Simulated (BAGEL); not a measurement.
# B3LYP/6-31G(d) (density fitting with cc-pvqz-jkfit, spherical functions) run of C3H3BN2 (SMILES CB(C#N)C#N)

Aim: the energy change on altering one bond length of C3H3BN2 at B3LYP/6-31G* (density fitting with cc-pvqz-jkfit, spherical functions), from 2 runs. 

The results are computed with BAGEL 1.2.2.

3 further runs of the same task are left out: 2 that didn't finish, 1 set aside as unsound or not needed.

**1. The molecule**

The species is C3H3BN2 (9 atoms), meant as a singlet with charge 0. As SMILES, `CB(C#N)C#N`. The coordinates come from a PBE0-D4/def2-TZVP relaxation.

Bond lengths: C1–B2 1.544 Å, B2–C3 1.532 Å, C3–N4 1.152 Å, B2–C5 1.532 Å, C5–N6 1.152 Å, C1–H7 1.102 Å, C1–H8 1.090 Å, C1–H9 1.090 Å. Some angles: C1–B2–C3 121.5°, C1–B2–C5 121.5°, C3–B2–C5 116.9°, B2–C3–N4 178.2°, B2–C5–N6 178.3°, B2–C1–H7 105.6°, B2–C1–H8 113.4°, B2–C1–H9 113.5°, H7–C1–H8 106.3°, H7–C1–H9 106.4°.

**2. A single-point energy at B3LYP/6-31G(d) (density fitting with cc-pvqz-jkfit, spherical functions)**

job.json reads:

```json
{ "bagel" : [

{
  "title" : "molecule",
  "basis" : "6-31gs.json",
  "df_basis" : "cc-pvqz-jkfit",
  "angstrom" : "true",
  "geometry" : [
    { "atom" : "C", "xyz" : [   -0.394000,   -0.580900,    0.985200 ] },
    { "atom" : "B", "xyz" : [    0.161500,    0.158400,   -0.251000 ] },
    { "atom" : "C", "xyz" : [    0.828000,   -0.599000,   -1.404100 ] },
    { "atom" : "N", "xyz" : [    1.327400,   -1.198500,   -2.252300 ] },
    { "atom" : "C", "xyz" : [    0.022200,    1.676300,   -0.406500 ] },
    { "atom" : "N", "xyz" : [   -0.094800,    2.819700,   -0.490600 ] },
    { "atom" : "H", "xyz" : [   -1.433900,   -0.843700,    0.730200 ] },
    { "atom" : "H", "xyz" : [    0.116700,   -1.521300,    1.194100 ] },
    { "atom" : "H", "xyz" : [   -0.444700,    0.042800,    1.878000 ] }
  ]
},
{ "title" : "ks", "xc_func" : "b3lyp" },
{ "title" : "print", "file" : "orbitals.molden", "orbitals" : "true" }

]}
```

The basis set 6-31G* is read from a file made from the Basis Set Exchange's data (not shown).

The run is started by

```console
$ BAGEL_NUM_THREADS=1 BAGEL job.json > job.out
```

The log of the run:

```text
* using 1 threads per process

  ===============================================================
  ===============================================================

  *** Geometry ***

  { "atom" : "C", "xyz" : [     -0.744552,     -1.097742,      1.861758 ] },
  { "atom" : "B", "xyz" : [      0.305191,      0.299333,     -0.474321 ] },
  { "atom" : "C", "xyz" : [      1.564693,     -1.131946,     -2.653364 ] },
  { "atom" : "N", "xyz" : [      2.508422,     -2.264837,     -4.256230 ] },
  { "atom" : "C", "xyz" : [      0.041952,      3.167748,     -0.768174 ] },
  { "atom" : "N", "xyz" : [     -0.179146,      5.328461,     -0.927100 ] },
  { "atom" : "H", "xyz" : [     -2.709678,     -1.594362,      1.379878 ] },
  { "atom" : "H", "xyz" : [      0.220531,     -2.874840,      2.256522 ] },
  { "atom" : "H", "xyz" : [     -0.840361,      0.080880,      3.548906 ] },

  Number of auxiliary basis functions:      789

  Since a DF basis is specified, we compute 2- and 3-index integrals:
    o Being stored without compression. Storage requirement is 0.051 GB

  Number of basis functions:       90
  Number of electrons      :       40

    * METHOD: MOLECULE                             0.50

  *** Kohn-Sham DFT ***

    * Removing 17396 points whose weight is below 1.00e-10
    * Grid points: 116758

  === Nuclear Repulsion ===
   159.2929053776

       - DIIS with orbital gradients will be used.

  === KS iteration (b3lyp / 6-31gs.json) ===
      0       -212.18191006          0.13401956           0.40
      1       -176.89800419          0.12956202           0.51
      2       -217.07958224          0.12725131           0.38
      3       -235.47909157          0.10477094           0.45
      4       -249.06489401          0.04914574           0.39
      5       -249.72667843          0.03818480           0.38
      6       -250.41280371          0.00962495           0.38
      7       -250.45006097          0.00396914           0.37
      8       -250.45764786          0.00238900           0.37
      9       -250.45620016          0.00301305           0.38
     10       -250.46020014          0.00080536           0.36
     11       -250.46035734          0.00055171           0.36
     12       -250.46048371          0.00010404           0.36
     13       -250.46048780          0.00005193           0.38
     14       -250.46048913          0.00001330           0.37
     15       -250.46048920          0.00000736           0.37
     16       -250.46048921          0.00000554           0.37
     17       -250.46048923          0.00000220           0.37
     18       -250.46048923          0.00000176           0.36
     19       -250.46048923          0.00000021           0.37
     20       -250.46048923          0.00000010           0.37
     21       -250.46048923          0.00000007           0.36
     22       -250.46048923          0.00000003           0.36
     23       -250.46048923          0.00000001           0.36
     24       -250.46048923          0.00000001           0.36
    * SCF iteration converged.

    * Permanent dipole moment:
           (    0.514549,     0.660521,    -1.089234) a.u.

    * METHOD: KS                                  10.01

    * METHOD: PRINT                                0.01

  ===============================================================
```

It took 11 s on 1 thread of Intel Xeon 6975P-C (Granite Rapids), shared host; peak memory 0.5 GiB.

**3. The distorted shape at the same level**

calc.json reads:

```json
{ "bagel" : [

{
  "title" : "molecule",
  "basis" : "6-31gs.json",
  "df_basis" : "cc-pvqz-jkfit",
  "angstrom" : true,
  "geometry" : [
    { "atom" : "C", "xyz" : [      -0.649357,      -0.110688,       0.880747 ] },
    { "atom" : "B", "xyz" : [      -0.093857,       0.628612,      -0.355453 ] },
    { "atom" : "C", "xyz" : [       0.572643,      -0.128788,      -1.508553 ] },
    { "atom" : "N", "xyz" : [       1.072043,      -0.728288,      -2.356753 ] },
    { "atom" : "C", "xyz" : [      -0.233157,       2.146512,      -0.510953 ] },
    { "atom" : "N", "xyz" : [      -0.350157,       3.289912,      -0.595053 ] },
    { "atom" : "H", "xyz" : [      -1.689257,      -0.373488,       0.625747 ] },
    { "atom" : "H", "xyz" : [       0.116700,      -1.521300,       1.194100 ] },
    { "atom" : "H", "xyz" : [      -0.700057,       0.513012,       1.773547 ] }
  ]
},

{ "title" : "ks", "xc_func" : "b3lyp" },

{ "title" : "print", "file" : "orbitals.molden", "orbitals" : true }

]}
```

The basis set 6-31G* is read from a file made from the Basis Set Exchange's data (not shown).

The run is started by

```console
$ BAGEL_NUM_THREADS=1 BAGEL calc.json > calc.out
```

The log of the run:

```text
* using 1 threads per process

  ===============================================================
  ===============================================================

  *** Geometry ***

  { "atom" : "C", "xyz" : [     -1.227107,     -0.209170,      1.664371 ] },
  { "atom" : "B", "xyz" : [     -0.177364,      1.187905,     -0.671709 ] },
  { "atom" : "C", "xyz" : [      1.082138,     -0.243374,     -2.850752 ] },
  { "atom" : "N", "xyz" : [      2.025868,     -1.376265,     -4.453618 ] },
  { "atom" : "C", "xyz" : [     -0.440603,      4.056320,     -0.965561 ] },
  { "atom" : "N", "xyz" : [     -0.661701,      6.217033,     -1.124487 ] },
  { "atom" : "H", "xyz" : [     -3.192233,     -0.705790,      1.182490 ] },
  { "atom" : "H", "xyz" : [      0.220531,     -2.874840,      2.256522 ] },
  { "atom" : "H", "xyz" : [     -1.322916,      0.969452,      3.351518 ] },

  Number of auxiliary basis functions:      789

  Since a DF basis is specified, we compute 2- and 3-index integrals:
    o Being stored without compression. Storage requirement is 0.051 GB

  Number of basis functions:       90
  Number of electrons      :       40

    * METHOD: MOLECULE                             0.59

  *** Kohn-Sham DFT ***

    * Removing 16838 points whose weight is below 1.00e-10
    * Grid points: 117316

  === Nuclear Repulsion ===
   157.7106415894

       - DIIS with orbital gradients will be used.

  === KS iteration (b3lyp / 6-31gs.json) ===
      0       -211.92612391          0.13417364           0.40
      1       -185.14279013          0.13330181           0.38
      2       -198.37965674          0.15593494           0.34
      3       -230.87208722          0.11086201           0.37
      4       -231.21215219          0.12038763           0.34
      5       -249.53528903          0.03839712           0.34
      6       -250.04607847          0.02795166           0.37
      7       -250.00517287          0.02934307           0.39
      8       -250.38182521          0.00281630           0.37
      9       -250.38166426          0.00299329           0.33
     10       -250.38559592          0.00050278           0.33
     11       -250.38571745          0.00007373           0.37
     12       -250.38572023          0.00003331           0.35
     13       -250.38572069          0.00002009           0.35
     14       -250.38572084          0.00001193           0.36
     15       -250.38572089          0.00000245           0.35
     16       -250.38572090          0.00000092           0.36
     17       -250.38572090          0.00000041           0.35
     18       -250.38572090          0.00000009           0.36
     19       -250.38572090          0.00000006           0.36
     20       -250.38572090          0.00000004           0.37
     21       -250.38572090          0.00000003           0.37
     22       -250.38572090          0.00000001           0.36
    * SCF iteration converged.

    * Permanent dipole moment:
           (    0.571427,     0.544740,    -1.066170) a.u.

    * METHOD: KS                                   8.81

    * METHOD: PRINT                                0.01

  ===============================================================
```

Run time: 9.9 s. Hardware: 1 thread of Intel Xeon 6975P-C (Granite Rapids), shared host; peak memory 0.5 GiB.

**4. What came out**

Level: B3LYP/6-31G* (density fitting with cc-pvqz-jkfit, spherical functions).

| quantity | value |
| --- | --- |
| first shape: total energy | -250.46049 Eh |
| first shape: dipole moment | 3.49 D |
| first shape: HOMO energy | -9.67 eV |
| first shape: LUMO energy | -3.67 eV |
| first shape: HOMO–LUMO gap | 6.00 eV |
| distorted shape: total energy | -250.38572 Eh |
| distorted shape: dipole moment | 3.37 D |
| distorted shape: HOMO energy | -9.51 eV |
| distorted shape: LUMO energy | -3.77 eV |
| distorted shape: HOMO–LUMO gap | 5.74 eV |
| energy change with the C1–H8 bond stretched from 1.090 to 1.635 Å | 2.035 eV |

What this shows: With the C1–H8 bond stretched from 1.090 to 1.635 Å the energy rises by 2.03 eV (47 kcal/mol). The first shape isn't relaxed at this level, so the change isn't measured from a minimum.
